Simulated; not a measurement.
# BaTiO3: a point defect seen from the nuclei (Cl on an O site), part 3 of 3

Aim: the field gradients at and around a point defect: Cl on an O site in BaTiO3, cell charge +1. The cell is a supercell built from a refined structure from the COD. Planned: a single point, then a relaxation, then a check of ecutwfc with hubbard.

DFT, PBE, plane-wave PAW, default files, scalar-relativistic, as far as a step names no other.

## (4) Settings changed: basis.ecutwfc = 500 eV, hamiltonian.hubbard changed

input.yaml

```yaml
crystal:
  lattice:
    - [-4.006, 4.006, 4.006]
    - [4.006, -4.006, 4.006]
    - [4.006, 4.006, -4.006]
  atoms:
    - { symbol: Ba, position: [0.5, 0.5, 0.5] }
    - { symbol: Ba, position: [0.0, 0.0, 0.5] }
    - { symbol: Ba, position: [0.0, 0.5, 0.0] }
    - { symbol: Ba, position: [0.5, 0.0, 0.0] }
    - { symbol: Ti, position: [0.0, 0.0, 0.0] }
    - { symbol: Ti, position: [0.5, 0.5, 0.0] }
    - { symbol: Ti, position: [0.5, 0.0, 0.5] }
    - { symbol: Ti, position: [0.0, 0.5, 0.5] }
    - { symbol: Cl, position: [0.0, 0.25, 0.25] }
    - { symbol: O, position: [0.5, 0.75, 0.25] }
    - { symbol: O, position: [0.5, 0.25, 0.75] }
    - { symbol: O, position: [0.0, 0.75, 0.75] }
    - { symbol: O, position: [0.25, 0.0, 0.25] }
    - { symbol: O, position: [0.75, 0.5, 0.25] }
    - { symbol: O, position: [0.75, 0.0, 0.75] }
    - { symbol: O, position: [0.25, 0.5, 0.75] }
    - { symbol: O, position: [0.25, 0.25, 0.0] }
    - { symbol: O, position: [0.75, 0.75, 0.0] }
    - { symbol: O, position: [0.75, 0.25, 0.5] }
    - { symbol: O, position: [0.25, 0.75, 0.5] }
total_charge: 1
kpoints:
  mp_grid: { grid: [3, 3, 3] }
scf:
  occupations: { method: fermi_dirac, width: 0.01 }
hamiltonian:
  xc: pbe
  pseudopotentials: { kind: paw }
  hubbard: { sites: [{ species: Ti, l: d, u_eff: 6.0 }], double_counting: fll }
output:
  forces: true
  stress: true
  populations: true
  efg:
    quadrupole_moments_barn: { Ba: 0.236, Ti: 0.247, Cl: -0.08112, O: -0.02558 }
    contact_densities: true
basis:
  ecutwfc: "500 eV"
```

Run with:

```sh
> dft run input.yaml --threads 1 --pin off --max-ram 3072MiB --backend cpu --events-out ev --progress --plain --runs-dir out
```

The log of the run:

```text
Warning: RAYON_NUM_THREADS=1 ignored (pool sized by the plan → 1); use --threads N
Ba: projections on atomic orbitals take those of the free atom [Kr 4d10] 5s2 5p6 6s2, of charge +0.00 (hamiltonian.pseudopotentials.projection_atoms); the dataset's partial waves leave at most 9.7e-6 of an orbital's norm unspanned inside its sphere
Ti: projections on atomic orbitals take those of the free atom [Ne] 3s2 3p6 3d2 4s2, of charge +0.00 (hamiltonian.pseudopotentials.projection_atoms); the dataset's partial waves leave at most 4.1e-7 of an orbital's norm unspanned inside its sphere
Cl: projections on atomic orbitals take those of the free atom [Ne] 3s2 3p5, of charge +0.00 (hamiltonian.pseudopotentials.projection_atoms); the dataset's partial waves leave at most 2.1e-7 of an orbital's norm unspanned inside its sphere
O: projections on atomic orbitals take those of the free atom [He] 2s2 2p4, of charge +0.00 (hamiltonian.pseudopotentials.projection_atoms); the dataset's partial waves leave at most 1.9e-8 of an orbital's norm unspanned inside its sphere
Ba: output.efg is read without spin–orbit coupling, which moves field gradients at and beside such atoms by some per cent and up to a factor of two; PAW files take it under magnetization.noncollinear and magnetization.spin_orbit
[... 11 set-up lines as earlier in the session ...]
Crystal: 20 atoms, lattice volume = 257.154 Å³
Basis set: ecut = 500 eV, 6531 PW (Γ), exchange–correlation on 108×108×108 points (8 copies of the dense FFT grid, shifted against one another)
Bands: 100, of which v1, the nominal top of the filled ones, is band 80 counted from 1 (79 counted from 0)
[... 2 set-up lines as earlier in the session ...]
k-points: 6 of 27
[... 9 set-up lines as earlier in the session ...]
Initial density: superposition of atomic densities (chi_scale 0.1, normalization cell, long waves of neutral atoms scaled as one to the charged cell's electrons under a Hubbard term (reshape's long-wave potential 0.00 eV rms, cloud 3.17 Å wide))
[... 2 set-up lines as earlier in the session ...]
SCF iter   1: F=—  HF=-41141.568975 eV  |F-HF|=—  |Δ(HF+E_count)|=         —  Δρ=6.24e-2  dr2=1.61e1  ethr=3.10e-3  ⟨swp⟩=6.0  Hψ=2565  notcnv=0  defer=11
preconditioner: auto → Resta (q_TF=auto, 2.521 Å⁻¹)  ε∞=5.4  [insulator: Δε(μ)=3.279 eV  Ē_g=12.147 eV  σ=0.010 eV  W_gap=1.00  n_scr=78 (ndim 8)  ℏωp=25.4 eV  f_vac=0.000  D(μ)=0.00/eV (n_scr^D=0)  ε∞_Penn≈5.4]
SCF iter   2: F=—  HF=-41138.708363 eV  |F-HF|=—  |Δ(HF+E_count)|=    2.86e0  Δρ=3.56e-2  dr2=2.99e0  ethr=3.10e-3  ⟨swp⟩=3.5  Hψ=1299  notcnv=0  defer=89
SCF iter   3: F=—  HF=-41138.331180 eV  |F-HF|=—  |Δ(HF+E_count)|=   3.77e-1  Δρ=1.57e-2  dr2=8.84e-1  ethr=1.87e-3  ⟨swp⟩=2.0  Hψ=947  notcnv=0  defer=89
SCF iter   4: F=—  HF=-41138.281603 eV  |F-HF|=—  |Δ(HF+E_count)|=   4.96e-2  Δρ=7.15e-3  dr2=1.22e-1  ethr=5.52e-4  ⟨swp⟩=3.2  Hψ=949  notcnv=0  defer=89
SCF iter   5: F=—  HF=-41138.281551 eV  |F-HF|=—  |Δ(HF+E_count)|=   5.18e-5  Δρ=2.51e-3  dr2=1.67e-2  ethr=7.60e-5  ⟨swp⟩=3.3  Hψ=1212  notcnv=0  defer=87
SCF iter   6: F=—  HF=-41138.281541 eV  |F-HF|=—  |Δ(HF+E_count)|=   9.96e-6  Δρ=1.41e-3  dr2=4.69e-3  ethr=1.04e-5  ⟨swp⟩=3.7  Hψ=918  notcnv=0  defer=87
SCF iter   7: F=—  HF=-41138.281227 eV  |F-HF|=—  |Δ(HF+E_count)|=   3.14e-4  Δρ=2.41e-4  dr2=1.24e-4  ethr=2.93e-6  ⟨swp⟩=2.8  Hψ=885  notcnv=0  defer=87
SCF iter   8: F=—  HF=-41138.281320 eV  |F-HF|=—  |Δ(HF+E_count)|=   9.25e-5  Δρ=1.21e-4  dr2=4.02e-5  ethr=7.77e-8  ⟨swp⟩=2.2  Hψ=1026  notcnv=0  defer=87
SCF iter   9: F=—  HF=-41138.281200 eV  |F-HF|=—  |Δ(HF+E_count)|=   1.20e-4  Δρ=4.33e-5  dr2=5.44e-6  ethr=2.51e-8  ⟨swp⟩=2.0  Hψ=790  notcnv=0  defer=87
SCF iter  10: F=—  HF=-41138.281200 eV  |F-HF|=—  |Δ(HF+E_count)|=   4.68e-7  Δρ=1.05e-5  dr2=3.20e-7  ethr=3.40e-9  ⟨swp⟩=2.0  Hψ=909  notcnv=0  defer=87
SCF iter  11: F=-41138.281200 eV  HF=-41138.281200 eV  |F-HF|=5.66e-8  |Δ(HF+E_count)|=   1.12e-7  Δρ=6.50e-6  dr2=9.79e-8  ethr=6.25e-11  ⟨swp⟩=13.2  Hψ=3429  notcnv=0
SCF 1 converged in 11 iterations: F = -41138.281200 eV  dr2 = 9.79e-8
SCF converged after 11 iterations
Free energy (F): -41138.281200 eV
Harris-Foulkes:  -41138.281200 eV  (|F-HF|=5.66e-8)
Internal energy: -41138.281200 eV  (E = F + TS)
E sigma→0 (E₀):  -41138.281200 eV
Fermi energy:    12.071349 eV
--- Per-component energies (eV) ---
  E_band       = -519.389687
  E_kinetic    = 3868.036983
  E_local      = -8117.065359  (includes V_loc(G=0)·N_el)
  E_nonlocal   = 787.737700
  E_hartree    = 3164.210489
  E_xc         = -1997.614942
  E_vxc        = -2210.669476  (∫ρ·V_xc dr)
  E_hubbard    = 19.651090  (on-site DFT+U / exact-exchange correction)
  E_vhub       = 13.643302  (the Hubbard potential's part of the band-sum identity)
  E_paw        = -27474.957675  (= ΣΔE_a)
  E_vpaw       = -1189.502651  (= ΣTr[D̂ρ^β])
  E_aug_tail   = 0.011417  (compensation charges beyond the density's cutoff)
  E_ewald      = -11388.290903
  E_smearing   = -0.000000  (= −TS)
  E_closure    = -0.000000  (closes the sum)
  E_deformation_potential = 22.091184  (in the stress; not in F)
  Σ components = -41138.281200   (vs F -41138.281200, Δ=0.00e0)
--- Forces (eV/Å), atoms counted from 1 ---
  atom   1  Ba     0.00000000     1.27553732     1.27553732
  atom   2  Ba     0.00000000     1.27553732    -1.27553732
  atom   3  Ba     0.00000000    -1.27553732     1.27553732
  atom   4  Ba     0.00000000    -1.27553732    -1.27553732
  atom   5  Ti   -10.66543762     0.00000000    -0.00000000
  atom   6  Ti     0.00000000    -0.00000000     0.00000000
  atom   7  Ti     0.00000000     0.00000000     0.00000000
  atom   8  Ti    10.66543762    -0.00000000    -0.00000000
  atom   9  Cl    -0.00000000     0.00000000     0.00000000
  atom  10  O     -0.00000000     0.00000000     0.00000000
  atom  11  O     -0.00000000     0.00000000    -0.00000000
  atom  12  O     -0.00000000    -0.00000000    -0.00000000
  atom  13  O      0.28160826    -0.42137418     0.00000000
  atom  14  O     -0.28160826     0.42137418     0.00000000
  atom  15  O      0.28160826     0.42137418     0.00000000
  atom  16  O     -0.28160826    -0.42137418    -0.00000000
  atom  17  O      0.28160826     0.00000000    -0.42137418
  atom  18  O      0.28160826     0.00000000     0.42137418
  atom  19  O     -0.28160826    -0.00000000     0.42137418
  atom  20  O     -0.28160826    -0.00000000    -0.42137418
  max |Σ_I F_I| component: 6.66e-16 eV/Å
--- Stress (GPa, compression-positive) ---
       30.187056      -0.000000       0.000000
       -0.000000      12.411666      -0.000000
        0.000000       0.000000      12.411666
  P = ⅓ Tr σ = 18.3368 GPa (183.368 kbar)
--- PAW observables at the nuclei: V_zz in 10²¹ V/m², potentials from the cell's mean, atoms counted from 1 ---
  atom   1  Ba V_zz =    +3.861598   η = 0.1834   by run symmetry: allowed   C_q = +22.0360 MHz
            electrostatic potential = -9628.747608 V   contact ρ = 2065456.762001 e/Å³
  atom   2  Ba V_zz =    +3.861598   η = 0.1834   by run symmetry: allowed   C_q = +22.0360 MHz
            electrostatic potential = -9628.747608 V   contact ρ = 2065456.762001 e/Å³
  atom   3  Ba V_zz =    +3.861598   η = 0.1834   by run symmetry: allowed   C_q = +22.0360 MHz
            electrostatic potential = -9628.747608 V   contact ρ = 2065456.762001 e/Å³
  atom   4  Ba V_zz =    +3.861598   η = 0.1834   by run symmetry: allowed   C_q = +22.0360 MHz
            electrostatic potential = -9628.747608 V   contact ρ = 2065456.762001 e/Å³
  atom   5  Ti V_zz =    -0.665330   η = 0.0000   by run symmetry: allowed   C_q = -3.9736 MHz
            electrostatic potential = -2529.285549 V   contact ρ = 56795.011278 e/Å³
  atom   6  Ti V_zz =    -0.357500   η = 0.0000   by run symmetry: allowed   C_q = -2.1351 MHz
            electrostatic potential = -2529.100853 V   contact ρ = 56795.155543 e/Å³
  atom   7  Ti V_zz =    -0.357500   η = 0.0000   by run symmetry: allowed   C_q = -2.1351 MHz
            electrostatic potential = -2529.100853 V   contact ρ = 56795.155543 e/Å³
  atom   8  Ti V_zz =    -0.665330   η = 0.0000   by run symmetry: allowed   C_q = -3.9736 MHz
            electrostatic potential = -2529.285549 V   contact ρ = 56795.011278 e/Å³
  atom   9  Cl V_zz =    +2.939630   η = 0.0000   by run symmetry: allowed   C_q = -5.7660 MHz
            electrostatic potential = -1781.272038 V   contact ρ = 24093.622263 e/Å³
  atom  10  O  V_zz =    +4.509343   η = 0.0587   by run symmetry: allowed   C_q = -2.7891 MHz
            electrostatic potential = -629.171884 V   contact ρ = 2157.040277 e/Å³
  atom  11  O  V_zz =    +4.509343   η = 0.0587   by run symmetry: allowed   C_q = -2.7891 MHz
            electrostatic potential = -629.171884 V   contact ρ = 2157.040277 e/Å³
  atom  12  O  V_zz =    +5.092678   η = 0.0000   by run symmetry: allowed   C_q = -3.1499 MHz
            electrostatic potential = -629.065415 V   contact ρ = 2157.250344 e/Å³
  atom  13  O  V_zz =    +4.507879   η = 0.2933   by run symmetry: allowed   C_q = -2.7882 MHz
            electrostatic potential = -629.004737 V   contact ρ = 2157.106000 e/Å³
  atom  14  O  V_zz =    +4.507879   η = 0.2933   by run symmetry: allowed   C_q = -2.7882 MHz
            electrostatic potential = -629.004737 V   contact ρ = 2157.106000 e/Å³
  atom  15  O  V_zz =    +4.507879   η = 0.2933   by run symmetry: allowed   C_q = -2.7882 MHz
            electrostatic potential = -629.004737 V   contact ρ = 2157.106000 e/Å³
  atom  16  O  V_zz =    +4.507879   η = 0.2933   by run symmetry: allowed   C_q = -2.7882 MHz
            electrostatic potential = -629.004737 V   contact ρ = 2157.106000 e/Å³
  atom  17  O  V_zz =    +4.507879   η = 0.2933   by run symmetry: allowed   C_q = -2.7882 MHz
            electrostatic potential = -629.004737 V   contact ρ = 2157.106000 e/Å³
  atom  18  O  V_zz =    +4.507879   η = 0.2933   by run symmetry: allowed   C_q = -2.7882 MHz
            electrostatic potential = -629.004737 V   contact ρ = 2157.106000 e/Å³
  atom  19  O  V_zz =    +4.507879   η = 0.2933   by run symmetry: allowed   C_q = -2.7882 MHz
            electrostatic potential = -629.004737 V   contact ρ = 2157.106000 e/Å³
  atom  20  O  V_zz =    +4.507879   η = 0.2933   by run symmetry: allowed   C_q = -2.7882 MHz
            electrostatic potential = -629.004737 V   contact ρ = 2157.106000 e/Å³
--- Band table (eV; the first three rows and the last of 6) ---
  k-point 0: bands = ["-47.2839", "-47.2818", "-47.1826", "-47.1815", "-23.8407", "-23.7755", "-23.3854", "-23.3854", "-23.3844", "-23.3844", "-23.3403", "-23.3333", "-23.3333", "-23.3304", "-23.3304", "-23.3022", "-13.6277", "-13.3841", "-13.3841", "-13.3758", "-6.6682", "-5.6953", "-5.4304", "-5.4090", "-5.1705", "-5.1521", "-5.1521", "-5.1338", "-5.1338", "-5.0363", "-4.9708", "-4.9627", "0.6858", "0.6858", "1.1893", "1.1893", "1.1901", "1.2077", "1.2077", "1.2267", "1.2267", "1.3611", "1.6274", "1.6323", "3.9671", "5.4773", "5.4773", "6.5499", "6.6361", "6.9016", "7.1768", "7.2628", "7.3672", "7.9803", "7.9803", "8.3019", "8.4679", "8.4679", "8.6442", "8.6442", "8.6514", "8.7280", "9.0517", "9.1021", "9.1021", "9.6280", "9.6280", "9.8866", "10.1407", "10.1641", "10.1733", "10.1733", "10.2334", "10.2334", "10.8332", "10.8332", "10.8615", "11.0260", "11.0260", "11.0367", "13.0668", "13.0668", "13.5724", "13.8124", "14.6129", "14.7722", "14.7722", "14.8123", "14.8123", "14.9593", "15.0502", "15.2318", "15.2318", "15.2527", "15.2794", "15.4345", "15.5140", "15.5674", "16.3579", "18.2111"]
  k-point 1: bands = ["-47.2839", "-47.2824", "-47.1826", "-47.1820", "-23.8285", "-23.7874", "-23.3853", "-23.3847", "-23.3790", "-23.3784", "-23.3387", "-23.3370", "-23.3326", "-23.3311", "-23.3306", "-23.3116", "-13.5654", "-13.4418", "-13.3970", "-13.3875", "-6.6975", "-5.7747", "-5.6369", "-5.4775", "-5.2438", "-5.0684", "-5.0580", "-5.0523", "-5.0329", "-4.9661", "-4.9266", "-4.8957", "0.6257", "0.6406", "0.9930", "1.1314", "1.1972", "1.2082", "1.2179", "1.2598", "1.3966", "1.4145", "1.4270", "1.4877", "4.1817", "5.6981", "5.7852", "6.7506", "6.8351", "7.1900", "7.4300", "7.5845", "7.7983", "7.8693", "8.1023", "8.1576", "8.1578", "8.3454", "8.4926", "8.5859", "8.6871", "8.8134", "8.9027", "8.9579", "9.1925", "9.3696", "9.6557", "9.6777", "9.7086", "9.9318", "10.0611", "10.1143", "10.1220", "10.2117", "10.2734", "10.5004", "10.5504", "10.7365", "10.7981", "10.8457", "13.4833", "13.6036", "14.0007", "14.4154", "14.4585", "14.6662", "14.6961", "14.7484", "14.9353", "14.9516", "15.0737", "15.1148", "15.1780", "15.2304", "15.4092", "16.0526", "16.2099", "16.4778", "17.2600", "17.4739"]
  k-point 2: bands = ["-47.2839", "-47.2827", "-47.1826", "-47.1824", "-23.8286", "-23.7874", "-23.3799", "-23.3795", "-23.3780", "-23.3775", "-23.3384", "-23.3379", "-23.3378", "-23.3374", "-23.3307", "-23.3116", "-13.4881", "-13.4684", "-13.4642", "-13.3816", "-6.7383", "-5.7861", "-5.7180", "-5.4648", "-5.2465", "-5.0334", "-5.0287", "-5.0099", "-5.0086", "-4.9572", "-4.9091", "-4.8763", "0.4200", "0.6158", "0.9065", "1.0994", "1.1114", "1.2071", "1.2323", "1.2581", "1.2645", "1.5399", "1.6124", "1.6432", "4.1745", "5.7538", "5.7782", "7.0574", "7.2048", "7.3660", "7.4786", "7.5202", "7.7614", "7.9821", "8.1070", "8.1375", "8.1446", "8.3219", "8.4215", "8.6098", "8.6662", "8.8465", "8.8984", "8.9265", "8.9605", "9.2380", "9.2651", "9.3923", "9.7335", "9.9082", "10.1612", "10.2046", "10.2335", "10.2853", "10.2870", "10.3917", "10.3919", "10.5432", "10.5472", "10.7434", "13.6363", "13.6790", "14.2906", "14.4594", "14.4928", "14.6489", "14.6723", "14.6772", "14.8079", "14.9253", "15.0252", "15.0963", "15.1175", "15.7068", "15.7296", "16.4905", "16.7776", "16.8010", "17.2909", "17.4344"]
  k-point 5: bands = ["-47.2834", "-47.2824", "-47.1822", "-47.1819", "-23.8287", "-23.7873", "-23.3867", "-23.3867", "-23.3835", "-23.3835", "-23.3320", "-23.3320", "-23.3317", "-23.3317", "-23.3308", "-23.3116", "-13.5355", "-13.4625", "-13.4625", "-13.3461", "-6.8170", "-5.9743", "-5.8476", "-5.3933", "-5.0142", "-5.0137", "-5.0137", "-4.9612", "-4.9589", "-4.9589", "-4.9060", "-4.8407", "0.3162", "0.3162", "0.8194", "1.2238", "1.2421", "1.2421", "1.3638", "1.3638", "1.4601", "1.4909", "1.5219", "1.5265", "4.1694", "5.8031", "5.8031", "6.5468", "6.8904", "6.9098", "7.1925", "7.5514", "7.7629", "8.1176", "8.2610", "8.2610", "8.3640", "8.3640", "8.6096", "8.7131", "8.7131", "9.2266", "9.2442", "9.2528", "9.2528", "9.3080", "9.4505", "9.4856", "9.4856", "9.8579", "9.8928", "9.8928", "9.9918", "10.1484", "10.1484", "10.4381", "10.4381", "10.7381", "10.7381", "11.0757", "13.5185", "13.5185", "13.6910", "14.4646", "14.4646", "14.5247", "14.6549", "14.8507", "14.8507", "14.9269", "15.0440", "15.1006", "15.2639", "15.2639", "15.4413", "15.9930", "16.6895", "16.9935", "17.0264", "17.6358"]
Occupation matrices written to <dir>
--- Löwdin populations: 20 sites ---
  site symbol       q [e]
     0     Ba      8.2257
     1     Ba      8.2257
     2     Ba      8.2257
     3     Ba      8.2257
     4     Ti     10.6593
     5     Ti     10.4792
     6     Ti     10.4792
     7     Ti     10.6593
     8     Cl      7.1062
     9      O      6.9290
    10      O      6.9290
    11      O      6.8879
    12      O      6.9257
    13      O      6.9257
    14      O      6.9257
    15      O      6.9257
    16      O      6.9257
    17      O      6.9257
    18      O      6.9257
    19      O      6.9257
  spilling = 0.009766 (of n_electrons = 160.000000)
```

Run time: 38 s. Hardware: 1 thread of Arm Neoverse V1, shared host; peak memory 0.84 GiB.

The run ends with gap on the mesh 1.99 eV, largest force 10.665 eV/Å, pressure 18.3 GPa.

Against step 2 (V_zz in 10²¹ V/m²):

| site | atoms | V_zz, PBE | V_zz, new settings | η, PBE | η, new settings |
| --- | --- | --- | --- | --- | --- |
| Cl | 9 | 0.76 | 2.94 | 0.00 | 0.00 |
| Ti5 | 5, 8 | -0.70 | -0.67 | 0.00 | 0.00 |
| Ba | 1, 2, 3, … | 3.43 | 3.86 | 0.25 | 0.18 |
| O13 | 13, 14, 15, … | 2.67 | 4.51 | 0.47 | 0.29 |
| O10 | 10, 11 | 2.49 | 4.51 | 0.16 | 0.06 |
| O12 | 12 | 2.82 | 5.09 | 0.00 | 0.00 |
| Ti6 | 6, 7 | -0.28 | -0.36 | 0.00 | 0.00 |

The sizes of the gradients above 0.15 moved by 69 % in the median, over a factor of two at the site that moves most (small gradients counted from 0.15; Cl, 0.76 to 2.94).

## (5) From gradients to spectra (values of step 3)

¹⁷O (I = 5/2, Q = -25.58 mb) at 9.40 T, Larmor frequency 54.3 MHz. Second-order quadrupolar shifts of the central transition; chemical shifts are not computed, so all sites share one zero.

| site | count | C_Q (MHz) | η | ν_Q (MHz) | δ_QIS (ppm) |
| --- | --- | --- | --- | --- | --- |
| O13 | 8 | -1.71 | 0.33 | 0.257 | -6.2 |
| O10 | 2 | -1.51 | 0.57 | 0.226 | -5.1 |
| O12 | 1 | -0.158 | 0.00 | 0.024 | -0.1 |

¹⁷O central transition, under fast magic-angle spinning:

kHz, intensity and a bar:
```
     -0.9          0 
     -0.8          4 #
     -0.8          7 ##
     -0.7          7 ##
     -0.7          8 ##
     -0.7          9 ###
     -0.6         12 ####
     -0.6         29 #########
     -0.5         41 ############
     -0.5         54 ################
     -0.5         86 ##########################
     -0.4         74 ######################
     -0.4         69 #####################
     -0.4         78 #######################
     -0.3         74 ######################
     -0.3         78 #######################
     -0.2         97 #############################
     -0.2        100 ##############################
     -0.2         74 ######################
     -0.1         62 ###################
     -0.1         51 ###############
      0.0         33 ##########
      0.0         83 #########################
      0.0          1
```

## (6) Summary of results

This closing draws on all 3 parts.

| quantity | value |
| --- | --- |
| state (step 3) | gap on the mesh 1.57 eV, largest force 0.017 eV/Å, pressure 15.4 GPa |
| V_zz by site, step 3 (10²¹ V/m²) | Cl 5.32, Ti5 -0.81, O13 2.77, Ba 3.27, O10 2.44, O12 0.26, Ti6 -0.93 |
| largest C_Q in size, step 3 | 18.6 MHz, ¹³⁷Ba at Ba |
| step 3 (ions relaxed) against step 2 | 16 % in the median, over a factor of two at the site that moves most (small gradients counted from 0.15; Cl, 0.76 to 5.32) |
| step 4 (basis.ecutwfc = 500 eV, hamiltonian.hubbard changed) against step 2, before relaxation | 69 % in the median, over a factor of two at the site that moves most (small gradients counted from 0.15; Cl, 0.76 to 2.94) |

**Reading.** The largest gradient sits at Cl (2 Ti at 2.21 Å, angle 180°; also 4 Ba at 2.87 Å). The runs allow no spin. The relaxation kept the symmetry I4/mmm, so a distorted place of lower energy may have been missed. Moves of at most 0.21 Å on relaxation changed gradients by over a factor of two at the worst site (16 % in the median) (gradients over 0.15 counted), so at some sites the starting positions were a poor guide. At 9.40 T the ¹⁷O line of the largest coupling listed spans about 0.78 kHz under magic-angle spinning and 2.2 kHz static, from the quadrupolar part alone (no shift anisotropy). The defect repeats with the cell of 20 atoms, so it feels its images: sites between two images don't show the values beside a lone defect, and zeros or small values of η there can come from the images' arrangement. O carries a gradient in the pure host already, so the values there aren't the defect's effect alone. The relaxation keeps the site symmetry 4/mmm of the start, so the impurity can't leave its site, and an angle of 180° at it is imposed, not found; a start off the site could end lower. This high-symmetry form of BaTiO3 is unstable when cold, to polar off-centring of Ti. The symmetry of the cell holds that distortion back, wholly or in part, and it would change the gradients strongly. A uniform background compensates the cell's charge. The cell keeps the host's lattice, where the PBE pressure is 15 GPa (in a charged cell this depends on the convention for the mean potential). The gap, too, lacks spin–orbit coupling.
